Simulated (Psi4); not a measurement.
# UM06-L/6-31G(d) (spherical functions) run of C2HF2Ge (SMILES C#[C][Ge]([F])[F])

Aim: the vertical doublet–quartet gap of C2HF2Ge at UM06-L/6-31G* (spherical functions), from 2 runs. 

The calculation is run with Psi4 1.11.

### 1 The system as given

The species is C2HF2Ge (6 atoms), meant as a doublet with charge 0. As SMILES, `C#[C][Ge]([F])[F]`. The shape is that of a PBE0-D4/def2-TZVP optimisation.

Bond lengths: C1–C2 1.206 Å, C2–Ge3 1.892 Å, Ge3–F4 1.728 Å, Ge3–F5 1.728 Å, C1–H6 1.067 Å. Angles: C1–C2–Ge3 171.1°, C2–Ge3–F4 108.5°, C2–Ge3–F5 108.5°, F4–Ge3–F5 104.7°, C2–C1–H6 178.2°.

### 2 Energy and forces at UM06-L/6-31G(d) (spherical functions)

The input, c2hf2ge.xyz:

```xyz
6
C2HF2Ge
C     -0.190100     0.518400     1.692900
C     -0.131400     0.204200     0.530300
Ge    -0.289600    -0.139700    -1.323100
F     -0.276600    -1.850600    -1.565100
F      1.142900     0.424100    -2.108200
H     -0.213200     0.779700     2.727000
```

The input, run_ase.py:

```python
import numpy as np
from ase.calculators.psi4 import Psi4
from ase.io import read

a = read('c2hf2ge.xyz')
calc = Psi4(atoms=a, method='m06-l', basis='6-31G*', memory='2200MB', num_threads=1, charge=0, multiplicity=2, label='calc', reference='uks')
calc.psi4.set_options({'puream': True, 'e_convergence': 1e-09, 'd_convergence': 1e-08, 'scf_type': 'pk', 'dft_radial_points': 99, 'dft_spherical_points': 590, 'maxiter': 100})
a.calc = calc

forces = a.get_forces()
print(f'energy: {a.get_potential_energy():.6f} eV')
print('forces / eV A^-1')
print(np.round(forces, 5))
```

Command:

```console
$ python run_ase.py
```

calc.dat:

```text
[...]
  Running in c1 symmetry.
[...]
  Nuclear repulsion =  338.439495053189944
[...]
  Multiplicity = 2
[...]
  Nalpha       = 32
  Nbeta        = 31
[...]
    Number of basis functions: 90
[...]
   @UKS iter   1: -2351.65974005905719   -2.25213e+00   3.11867e-02 ADIIS/DIIS
[...]
   @UKS iter  17: -2353.07782366261426   -1.36424e-12   8.86061e-09 DIIS
[...]
   @S^2 Observed:                7.518675880E-01
[...]
    Orbital Energies [Eh]
    ---------------------
    Alpha Occupied:
       1A   -398.133291     2A    -49.757010     3A    -44.180615
       4A    -44.179747     5A    -44.179310     6A    -24.497374
       7A    -24.497346     8A    -10.093992     9A    -10.077501
      10A     -6.302666    11A     -4.423424    12A     -4.423361
      13A     -4.421070    14A     -1.217485    15A     -1.206128
      16A     -1.190423    17A     -1.189731    18A     -1.189165
      19A     -1.136227    20A     -1.112072    21A     -0.732888
      22A     -0.566503    23A     -0.508130    24A     -0.426044
      25A     -0.423660    26A     -0.387094    27A     -0.361057
      28A     -0.359901    29A     -0.352454    30A     -0.294831
      31A     -0.289647    32A     -0.226969
[...]
  @UKS Final Energy: -2353.07782366261426
   => Energetics <=
    Nuclear Repulsion Energy =            338.4394950531899440
    One-Electron Energy =               -3949.7899744165461016
    Two-Electron Energy =                1369.4477866655915932
    DFT Exchange-Correlation Energy =    -111.1751309648498562
    Empirical Dispersion Energy =           0.0000000000000000
    VV10 Nonlocal Energy =                  0.0000000000000000
    Total Energy =                      -2353.0778236626142643
  UHF NO Occupations:
  HONO-2 :   30  A 1.9998809
  HONO-1 :   31  A 1.9994673
[...]
 Multipole Moments:
 ------------------------------------------------------------------------------------
     Multipole            Electronic (a.u.)      Nuclear  (a.u.)        Total (a.u.)
 ------------------------------------------------------------------------------------
 L = 1.  Multiply by 2.5417464519 to convert [e a0] to [Debye]
 Dipole X            :         -1.6176063            1.0174442           -0.6001621
 Dipole Y            :         -0.7154445            1.2773611            0.5619165
 Dipole Z            :         -7.2218458            8.0078096            0.7859638
 Magnitude           :                                                    1.1374023
[...]
  -Total Gradient:
     Atom            X                  Y                   Z
    ------   -----------------  -----------------  -----------------
       1        0.002138532325    -0.006519572253    -0.021719262952
       2       -0.002688770602     0.006515729571     0.020246156708
       3        0.012396585757    -0.008475299242    -0.002824771754
       4       -0.000459288240     0.013079110485     0.001471546736
       5       -0.011139560489    -0.004101590889     0.005552353511
       6       -0.000369898170    -0.000409145337    -0.002676577833
[...]
```

The script printed:

```text
energy: -64030.509005 eV
forces / eV A^-1
[[-0.10997  0.33525  1.11685]
 [ 0.13826 -0.33505 -1.0411 ]
 [-0.63746  0.43582  0.14526]
 [ 0.02362 -0.67255 -0.07567]
 [ 0.57282  0.21091 -0.28551]
 [ 0.01902  0.02104  0.13764]]
```

Wall time 87 s (1 thread of Intel Xeon Platinum 8259CL at 2.50GHz (Skylake/Cascade Lake), shared host); peak memory 1.1 GiB.

### 3 The quartet, same level

The input, input.json:

```json
{
 "schema_name": "qcschema_input",
 "schema_version": 1,
 "molecule": {
  "schema_name": "qcschema_molecule",
  "schema_version": 2,
  "symbols": ["C", "C", "Ge", "F", "F", "H"],
  "geometry": [-0.35923694, 0.97963402, 3.19911736, -0.24831001, 0.38588207, 1.00212176, -0.54726469, -0.26399474, -2.50029664, -0.52269825, -3.49712717, -2.95761036, 2.15976799, 0.80143285, -3.98392062, -0.40288961, 1.47341946, 5.15328314],
  "molecular_charge": 0,
  "molecular_multiplicity": 4,
  "fix_symmetry": "c1",
  "fix_com": true,
  "fix_orientation": true
 },
 "driver": "gradient",
 "model": {
  "method": "m06-l",
  "basis": "6-31G*"
 },
 "keywords": {
  "reference": "uks",
  "puream": true,
  "e_convergence": 1e-09,
  "d_convergence": 1e-08,
  "scf_type": "pk",
  "dft_radial_points": 99,
  "dft_spherical_points": 590,
  "maxiter": 100
 }
}
```

Command:

```console
$ psi4 --qcschema input.json -n 1 --memory 2200MB
```

stdout (excerpt; [...] marks lines left out):

```text
[...]
  Running in c1 symmetry.
[...]
  Nuclear repulsion =  338.439494839305610
[...]
  Multiplicity = 4
[...]
  Nalpha       = 33
  Nbeta        = 30
[...]
    Number of basis functions: 90
[...]
   @UKS iter   1: -2351.10058921063683   -1.69297e+00   3.21077e-02 DIIS/ADIIS
[...]
   @UKS iter  20: -2352.89079091910298   -6.54836e-11   6.98568e-09 DIIS
[...]
   @S^2 Observed:                3.760804258E+00
[...]
  @UKS Final Energy: -2352.89079091910298
   => Energetics <=
    Nuclear Repulsion Energy =            338.4394948393056097
    One-Electron Energy =               -3949.9411672838541563
    Two-Electron Energy =                1369.8411133427700861
    DFT Exchange-Correlation Energy =    -111.2302318173241105
    Empirical Dispersion Energy =           0.0000000000000000
    VV10 Nonlocal Energy =                  0.0000000000000000
    Total Energy =                      -2352.8907909191029830
  UHF NO Occupations:
  HONO-2 :   31  A 1.0000000
  HONO-1 :   32  A 1.0000000
[...]
 Multipole Moments:
 ------------------------------------------------------------------------------------
     Multipole            Electronic (a.u.)      Nuclear  (a.u.)        Total (a.u.)
 ------------------------------------------------------------------------------------
 L = 1.  Multiply by 2.5417464519 to convert [e a0] to [Debye]
 Dipole X            :          6.2543004           -6.8270137           -0.5727133
 Dipole Y            :         23.6602529          -23.0425646            0.6176883
 Dipole Z            :        113.2137051         -112.1225534            1.0911517
 Magnitude           :                                                    1.3784598
[...]
  -Total Gradient:
     Atom            X                  Y                   Z
    ------   -----------------  -----------------  -----------------
       1        0.008491023729    -0.059349398453    -0.226386574126
       2       -0.006336248734     0.058150456653     0.227002246287
       3        0.018797451205    -0.016574004744    -0.020041602262
       4       -0.004195859803     0.019705878157     0.007042732944
       5       -0.017436678465    -0.001575948564     0.012100075349
       6        0.000560819624    -0.000265285343     0.000349796844
[...]
```

The result, in JSON:

```text
{
 "driver": "gradient",
 "model": {
  "method": "m06-l",
  "basis": "6-31G*"
 },
 "success": true,
 "return_result": [0.008491023729389216, -0.05934939845308547, -0.2263865741263651, -0.0063362487342074544, 0.058150456652627955, 0.22700224628728766, 0.018797451205118304, -0.01657400474408821, -0.020041602261899355, -0.004195859803185546, 0.01970587815653721, 0.007042732943899538, -0.017436678465167804, -0.001575948563756091, 0.012100075348538353, 0.0005608196243092412, -0.0002652853432672797, 0.0003497968436119714],
 "properties": {
  "calcinfo_nbasis": 90,
  "calcinfo_nmo": 90,
  "calcinfo_nalpha": 33,
  "calcinfo_nbeta": 30,
  "calcinfo_natom": 6,
  "nuclear_repulsion_energy": 338.4394948393056,
  "return_energy": -2352.890790919103,
  "return_gradient": [0.008491023729389216, -0.05934939845308547, -0.2263865741263651, -0.0063362487342074544, 0.058150456652627955, 0.22700224628728766, 0.018797451205118304, -0.01657400474408821, -0.020041602261899355, -0.004195859803185546, 0.01970587815653721, 0.007042732943899538, -0.017436678465167804, -0.001575948563756091, 0.012100075348538353, 0.0005608196243092412, -0.0002652853432672797, 0.0003497968436119714],
  "scf_one_electron_energy": -3949.941167283854,
  "scf_two_electron_energy": 1369.84111334277,
  "scf_xc_energy": -111.23023181732411,
  "scf_dipole_moment": [-0.5727133313620119, 0.6176883407618412, 1.0911517077131663],
  "scf_total_energy": -2352.890790919103,
  "scf_total_gradient": [0.008491023729389216, -0.05934939845308547, -0.2263865741263651, -0.0063362487342074544, 0.058150456652627955, 0.22700224628728766, 0.018797451205118304, -0.01657400474408821, -0.020041602261899355, -0.004195859803185546, 0.01970587815653721, 0.007042732943899538, -0.017436678465167804, -0.001575948563756091, 0.012100075348538353, 0.0005608196243092412, -0.0002652853432672797, 0.0003497968436119714],
  "scf_iterations": 20
 }
}
```

Wall time 81 s (1 thread of Intel Xeon Platinum 8259CL at 2.50GHz (Skylake/Cascade Lake), shared host); peak memory 1.1 GiB.

### 4 Results

At UM06-L/6-31G* (spherical functions):

| quantity | value |
| --- | --- |
| doublet: total energy | -2353.07782 Eh |
| doublet: dipole moment | 2.89 D |
| doublet: HOMO energy (highest over α and β) | -6.18 eV |
| doublet: LUMO energy (lowest over α and β) | -4.90 eV |
| doublet: ⟨S²⟩ | 0.752 |
| doublet: largest force on an atom | 1.171 eV/Å |
| quartet: total energy | -2352.89079 Eh |
| quartet: dipole moment | 3.50 D |
| quartet: HOMO energy (highest over α and β) | -2.76 eV |
| quartet: ⟨S²⟩ | 3.761 |
| quartet: largest force on an atom | 12.054 eV/Å |
| vertical energy of the quartet above the doublet | 5.089 eV |

In words: At this shape the quartet lies 5.09 eV (117 kcal/mol) above the doublet. The largest force (doublet) is 1.17 eV/Å: the shape isn't a stationary point for this species at this level.
